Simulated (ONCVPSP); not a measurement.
**Cobalt: generating and testing an ONCV potential**

Do these settings give a usable potential? It is generated, then checked for transferability, scattering, ghosts and hardness.

Method: ONCVPSP 4.0.1.1 (patched build), PBEsol, scalar-relativistic.

## (1) The design

The settings as typed:

| Item | Value |
| --- | --- |
| element | cobalt (Co, Z = 27) |
| type | optimised norm-conserving Vanderbilt (ONCV) |
| frozen core | [Ne] |
| valence charge | 17 |
| reference configuration | 3s2 3p6 3d7 4s2 |
| partial waves | 3s+4s: rc 1.25 bohr, ncon 5, nbas 8, qcut 12.7 1/bohr, 2 projectors; 3p: rc 0.85 bohr, ncon 4, nbas 7, qcut 8 1/bohr, 1 projector; 3d: rc 1.60 bohr, ncon 5, nbas 10, qcut 8.7 1/bohr, 1 projector |
| local potential | polynomial inside 0.75 bohr (lpopt 4, dvloc0 0 Ha) |
| core correction | Teter function, fcfact 2.25, rcfact 1.15 |

## (2) Generating the potential

Co.dat reads:

```
# ATOM AND REFERENCE CONFIGURATION
# atsym  z   nc   nv     iexc    psfile
  Co 27.00    3    4  -116133      upf
#
#   n    l    f
    1    0    2.00
    2    0    2.00
    2    1    6.00
    3    0    2.00
    3    1    6.00
    3    2    7.00
    4    0    2.00
#
# PSEUDOPOTENTIAL AND OPTIMIZATION
# lmax
    2
#
#   l,   rc,      ep,       ncon, nbas, qcut
    0    1.25    0.00    5    8   12.70
    1    0.85    0.00    4    7    8.00
    2    1.60    0.00    5   10    8.70
#
# LOCAL POTENTIAL
# lloc, lpopt,  rc(5),   dvloc0
    4    4    0.75    0.00
#
# VANDERBILT-KLEINMAN-BYLANDER PROJECTORs
# l, nproj, debl
    0    2    2.20
    1    1    1.70
    2    1    2.80
#
# MODEL CORE CHARGE
# icmod, fcfact, rcfact
    3    2.25    1.15
#
# LOG DERIVATIVE ANALYSIS
# epsh1, epsh2, depsh
   -5.00    5.00    0.04
#
# OUTPUT GRID
# rlmax, drl
    6.00    0.01
#
# TEST CONFIGURATIONS
# ncnf
    4
# nvcnf
#   n    l    f
    4
    3    0    2.00
    3    1    6.00
    3    2    7.00
    4    0    1.00
#
    4
    3    0    2.00
    3    1    6.00
    3    2    7.00
    4    0    0.00
#
    4
    3    0    2.00
    3    1    6.00
    3    2    6.00
    4    0    0.00
#
    5
    3    0    2.00
    3    1    6.00
    3    2    7.00
    4    0    0.00
    4    1    2.00
#
```

Launch:

```bash
$ oncvpsp.x < Co.dat > Co.out
```

Output in Co.out (without the consistency checks and plot data):

```text
ONCVPSP  (Optimized Norm-Conservinng Vanderbilt PSeudopotential)
scalar-relativistic version 4.0.1.1, modified

#   n    l    f        energy (Ha)
    1    0    2.00    -2.7876397E+02
    2    0    2.00    -3.3003638E+01
    2    1    6.00    -2.8276911E+01
    3    0    2.00    -3.7534896E+00
    3    1    6.00    -2.4074667E+00
    3    2    7.00    -3.0244096E-01
    4    0    2.00    -2.0173199E-01

Reference configufation results
  iterations    31
  all-electron total energy (Ha)   -1.39190198D+03

Begin loop to  construct optimized pseudo wave functions
and semi-local pseudopoentials for all angular momenta

Calculating optimized projector #   1

 for l=   0

    Fraction of norm inside rc  0.933338
    Optimizing pswf for qcut=  12.69 a_B^-1,  ecut=  80.52 Ha
    Residual kinetic energy error=  2.05D-07 Ha

    Energy error per electron        Cutoff
         Ha          eV             Ha
         0.01000     0.27211       41.56
         0.00100     0.02721       53.23
         0.00010     0.00272       62.37
         0.00001     0.00027       69.96

Calculating optimized projector #   2

 for l=   0

    Fraction of norm inside rc  0.035899
    Optimizing pswf for qcut=  12.69 a_B^-1,  ecut=  80.52 Ha
    Residual kinetic energy error=  4.92D-08 Ha

    Energy error per electron        Cutoff
         Ha          eV             Ha
         0.01000     0.27211       27.28
         0.00100     0.02721       43.14
         0.00010     0.00272       55.34
         0.00001     0.00027       64.82

Calculating optimized projector #   1

 for l=   1

    Fraction of norm inside rc  0.599708
    Optimizing pswf for qcut=   8.00 a_B^-1,  ecut=  32.03 Ha
    Residual kinetic energy error=  2.44D-03 Ha

    Energy error per electron        Cutoff
         Ha          eV             Ha
         0.01000     0.27211       27.28
         0.00100     0.02721       46.62
         0.00010     0.00272      172.44
         0.00001     0.00027      211.67

Calculating optimized projector #   1

 for l=   2

    Fraction of norm inside rc  0.838966
    Optimizing pswf for qcut=   8.70 a_B^-1,  ecut=  37.84 Ha
    Residual kinetic energy error=  4.80D-04 Ha

    Energy error per electron        Cutoff
         Ha          eV             Ha
         0.01000     0.27211       30.71
         0.00100     0.02721       35.89
         0.00010     0.00272       99.37
         0.00001     0.00027      148.21

Construct Vanderbilt / Kleinmman-Bylander projectors

B matrix Hermiticity error, ll=   0
   1   2    3.5767E-04

  Orthonormal projector coefficients  1.9112E+01  2.5059E+00

Model core correction analysis
  based on d2Exc/dn_idn_j

d2excae - all-electron derivatives

   -4.242668D-02   -3.948250D-02   -2.878122D-02   -1.931440D-03
   -3.948271D-02   -3.791519D-02   -2.842572D-02   -2.343743D-03
   -2.878163D-02   -2.842596D-02   -2.612474D-02   -7.052693D-03
   -1.931393D-03   -2.343608D-03   -7.050975D-03   -3.229030D-02

d2excps - pseudofunction derivatives with no core correction

   -4.577098D-02   -4.295784D-02   -2.942921D-02   -2.291499D-03
   -4.295809D-02   -4.081652D-02   -2.926528D-02   -2.676736D-03
   -2.942950D-02   -2.926544D-02   -2.757370D-02   -6.896581D-03
   -2.291456D-03   -2.676628D-03   -6.894856D-03   -3.230570D-02

rms 2nd derivative error    1.743504E-03

rmatch, rhocmatch    0.4063   41.1982

Teter function model core charge with specified parameters

d2excps - pseudofunction derivatives with core correction

   -4.378338D-02   -4.145893D-02   -2.919396D-02   -2.154824D-03
   -4.145908D-02   -3.960581D-02   -2.904277D-02   -2.574744D-03
   -2.919424D-02   -2.904293D-02   -2.747120D-02   -6.883431D-03
   -2.154792D-03   -2.574628D-03   -6.881705D-03   -3.229617D-02

rms 2nd derivative error    9.902638E-04

Pseudoatom total energy -141.241972

Diagnostic tests using Vanderbilt-Kleinman-Bylander pseudopotentials
  1 or more projectors used as specified by nproj input data

   l    rcore       rmatch      e in        delta e   norm test  slope test

   0   1.2509859   1.2889685  -3.7534896   0.0000080   1.0001952   1.0001862
   0   1.2509859   1.2889685  -0.2017320   0.0000064   1.0000537   1.0000422

   1   0.8530640   0.8789649  -2.4074667  -0.0000716   0.9999945   1.0000532

   2   1.6083020   1.6571335  -0.3024410  -0.0000016   0.9999973   1.0000068

 Testing for bound ghosts
   n   l    E NL Schr. Eq   E Basis Diag.   E Cutoff

   1   0       -3.753482       -3.753478    168.64
   2   0       -0.201726       -0.026188    168.64

   2   1       -2.407538       -2.402801    211.58

   3   2       -0.302443       -0.301284    171.50

 Testing for highly-localized positive-energy ghosts
       l    <radius>/rc     E Basis Diag.   E Cutoff

Test configuration 0

   n   l     f        eae           eps        diff
   1   0  2.0000 -278.76397181
   2   0  2.0000  -33.00363803
   2   1  6.0000  -28.27691133
   3   0  2.0000   -3.75348965   -3.75348167    7.98D-06
   3   1  6.0000   -2.40746673   -2.40753831   -7.16D-05
   3   2  7.0000   -0.30244096   -0.30244253   -1.57D-06
   4   0  2.0000   -0.20173199   -0.20172562    6.38D-06

    Total energies and differences
      AE_ref= -1.39190198D+03  AE_tst= -1.39190198D+03  dif=  0.00D+00
      PS_ref= -1.41241972D+02  PS_tst= -1.41241972D+02  dif= -5.68D-14
      PSP excitation error=  5.68D-14

Test configuration 1

   n   l     f        eae           eps        diff
   1   0  2.0000 -279.09026526
   2   0  2.0000  -33.32272460
   2   1  6.0000  -28.59660549
   3   0  2.0000   -4.07783580   -4.07819349   -3.58D-04
   3   1  6.0000   -2.73232393   -2.73259101   -2.67D-04
   3   2  7.0000   -0.62431928   -0.62503700   -7.18D-04
   4   0  1.0000   -0.46887389   -0.46867150    2.02D-04

    Total energies and differences
      AE_ref= -1.39190198D+03  AE_tst= -1.39156955D+03  dif=  3.32D-01
      PS_ref= -1.41241972D+02  PS_tst= -1.40909597D+02  dif=  3.32D-01
      PSP excitation error=  5.57D-05

Test configuration 2

   n   l     f        eae           eps        diff
   1   0  2.0000 -279.46978424
   2   0  2.0000  -33.69111342
   2   1  6.0000  -28.96592460
   3   0  2.0000   -4.45274465   -4.45409477   -1.35D-03
   3   1  6.0000   -3.10755214   -3.10852863   -9.76D-04
   3   2  7.0000   -0.99352301   -0.99553953   -2.02D-03

    Total energies and differences
      AE_ref= -1.39190198D+03  AE_tst= -1.39095592D+03  dif=  9.46D-01
      PS_ref= -1.41241972D+02  PS_tst= -1.40296290D+02  dif=  9.46D-01
      PSP excitation error=  3.77D-04

Test configuration 3

   n   l     f        eae           eps        diff
   1   0  2.0000 -280.20169538
   2   0  2.0000  -34.44499710
   2   1  6.0000  -29.71778738
   3   0  2.0000   -5.16071009   -5.16461908   -3.91D-03
   3   1  6.0000   -3.80682645   -3.81063746   -3.81D-03
   3   2  6.0000   -1.65852407   -1.65623194    2.29D-03

    Total energies and differences
      AE_ref= -1.39190198D+03  AE_tst= -1.38963893D+03  dif=  2.26D+00
      PS_ref= -1.41241972D+02  PS_tst= -1.38978496D+02  dif=  2.26D+00
      PSP excitation error= -4.20D-04

Test configuration 4

   n   l     f        eae           eps        diff
   1   0  2.0000 -278.89114150
   2   0  2.0000  -33.12344556
   2   1  6.0000  -28.39712118
   3   0  2.0000   -3.88061288   -3.88003627    5.77D-04
   3   1  6.0000   -2.53487922   -2.53421598    6.63D-04
   3   2  7.0000   -0.42526147   -0.42536109   -9.96D-05
   4   1  2.0000   -0.10275438   -0.10278287   -2.85D-05

    Total energies and differences
      AE_ref= -1.39190198D+03  AE_tst= -1.39157064D+03  dif=  3.31D-01
      PS_ref= -1.41241972D+02  PS_tst= -1.40911615D+02  dif=  3.30D-01
      PSP excitation error=  9.85D-04
```

Run time: 4.8 s. Hardware: 1 thread of Neoverse-N1, shared host.

All-electron and pseudo partial waves u(r) = r·R(r), from the program's wave files:

```csv
r (bohr),3s AE,3s PS,3d AE,3d PS
0.080,-0.0809,0.1014,0.0488,0.0047
0.160,-0.6619,0.2295,0.2154,0.0357
0.240,-0.4775,0.3982,0.4267,0.1109
0.320,0.0467,0.6019,0.6202,0.2361
0.400,0.5694,0.8166,0.7696,0.4035
0.480,0.9536,1.0096,0.8707,0.5940
0.560,1.1766,1.1512,0.9281,0.7810
0.640,1.2637,1.2237,0.9505,0.9368
0.720,1.2541,1.2258,0.9473,1.0415
0.800,1.1831,1.1695,0.9265,1.0872
0.880,1.0781,1.0736,0.8941,1.0779
0.960,0.9585,0.9575,0.8549,1.0251
1.040,0.8368,0.8366,0.8118,0.9442
1.120,0.7205,0.7204,0.7672,0.8527
1.200,0.6138,0.6136,0.7226,0.7665
1.280,0.5184,0.5183,0.6788,0.6955
1.360,0.4349,0.4348,0.6365,0.6406
1.440,0.3629,0.3628,0.5961,0.5966
1.520,0.3014,0.3014,0.5578,0.5579
1.600,0.2494,0.2494,0.5217,0.5217
1.680,0.2057,0.2057,0.4878,0.4878
1.760,0.1692,0.1692,0.4560,0.4560
1.840,0.1389,0.1389,0.4263,0.4263
1.920,0.1138,0.1138,0.3986,0.3986
2.000,0.0931,0.0931,0.3727,0.3727
2.080,0.0761,0.0760,0.3486,0.3486
```

Densities times 4π (e/bohr³); a dash where the program caps the true core:

```csv
r (bohr),pseudo valence,true core,model core
0.080,5.209,–,84.46
0.240,20.34,–,39.34
0.400,38.94,45.75,7.452
0.560,45.75,3.34,0.344
0.720,36.81,0.2305,0.0004764
0.880,22.17,0.01574,0.000266
1.040,11.24,0.001089,8.311e-05
1.200,5.359,7.663e-05,3.093e-06
1.360,2.748,5.428e-06,1.32e-06
1.520,1.581,3.721e-07,0
1.680,0.9874,0,0
1.840,0.6621,0,0
2.000,0.4701,0,0
```

## (3) The configuration tests of the same run

Energies count from the reference configuration 3s2 3p6 3d7 4s2; the error is all-electron less pseudo.

| valence configuration | charge | ΔE all-electron (eV) | error AE − PS (meV) |
| --- | --- | --- | --- |
| 3s2 3p6 3d7 4s1 | +1 | 9.046 | +1.5 |
| 3s2 3p6 3d7 4s0 | +2 | 25.744 | +10 |
| 3s2 3p6 3d6 4s0 | +3 | 61.581 | -11 |
| 3s2 3p6 3d7 4s0 4p2 | 0 | 9.016 | +27 |

## (4) Logarithmic derivatives

Taken from the files of the generation run. The phase is arctan(r·R′/R) of the radial function R, unwrapped, with energies in Ha. A pole is an energy at which the radial function vanishes at the test radius. The pseudo phase is shifted by a multiple of π to meet the all-electron one at the reference energy. Levels narrower than the energy grid can be missing from the poles. The last column is the largest difference on the grid between −0.5 and +0.5 Ha.

| channel | radius (bohr) | reference (Ha) | poles AE | poles PS | window around the reference with phases within 0.05 rad (Ha) | largest difference near zero (rad) |
| --- | --- | --- | --- | --- | --- | --- |
| s | 1.27 | -0.20 | -2.98 | -2.98 | the whole range | 0.000 |
| p | 0.86 | -2.41 | 3.25 | 3.05 | the whole range | 0.003 |
| d | 1.63 | -0.30 | 0.11 | 0.12 | below 1.0 | 0.013 |

Phases (rad) along the scan:

```csv
E (Ha),d AE,d PS,s AE,s PS
-4.96,1.331,1.332,0.448,0.448
-4.48,1.316,1.316,-0.432,-0.432
-4.00,1.297,1.297,-1.132,-1.132
-3.52,1.273,1.274,-1.417,-1.417
-3.04,1.242,1.244,-1.558,-1.558
-2.56,1.199,1.202,-1.646,-1.646
-2.08,1.134,1.138,-1.712,-1.712
-1.60,1.020,1.027,-1.769,-1.769
-1.12,0.746,0.761,-1.824,-1.824
-0.64,-0.281,-0.266,-1.883,-1.883
-0.16,-1.357,-1.356,-1.950,-1.950
0.32,-1.678,-1.665,-2.034,-2.034
0.80,-1.874,-1.837,-2.146,-2.146
1.28,-2.102,-2.008,-2.305,-2.305
1.76,-2.509,-2.255,-2.542,-2.542
2.24,-3.271,-2.696,-2.889,-2.889
2.72,-3.939,-3.372,-3.317,-3.318
3.20,-4.257,-3.910,-3.704,-3.705
3.68,-4.417,-4.196,-3.978,-3.979
4.16,-4.512,-4.352,-4.160,-4.161
4.64,-4.577,-4.449,-4.282,-4.283
```

## (5) Convergence and ghost test

Read off the output, the cutoffs (Ha) at which the residual kinetic energy of the hardest occupied pseudo-wave falls to 1 and 0.1 mHa per electron: 53 Ha and 172 Ha.

The program's own ghost test: no bound ghost flagged; no localised positive-energy state flagged.

Cutoff (Ha) at which the first wave of each channel reaches a given error (Ha per electron):

```csv
error,s,p,d
1.0e-02,41.6,27.3,30.7
3.2e-03,47.7,31.1,33.4
1.0e-03,53.2,46.6,35.9
3.2e-04,58.2,97.8,45.4
1.0e-04,62.4,172.4,99.4
3.2e-05,66.6,194.5,138.3
1.0e-05,70.0,211.7,148.2
```

## (6) Results

| quantity | value |
| --- | --- |
| cutoffs for 1 and 0.1 mHa per electron, occupied waves | 53 Ha and 172 Ha |
| bound ghosts | none found |
| GHOST(+) flags | none at low energy |
| largest test error (AE − PS) | +27 meV, for 3s2 3p6 3d7 4s0 4p2 |
| largest phase difference near zero energy, channels read | 0.013 rad |
| rms error of d²Exc/dn², without and with the model core | 1.74 and 0.99 mHa |

In words: The worst unpolarised test, 3s2 3p6 3d7 4s0 4p2, is off by 27 meV on 9.0 eV; by total energies transferability rates as fair. The potential is hard: the looser tolerance needs 53 Ha. The tighter tolerance needs 172 Ha, and converged work needs a cutoff nearer that. No bound ghost shows below the valence levels. Near zero energy the phases of the channels with partial waves agree within 0.013 rad.
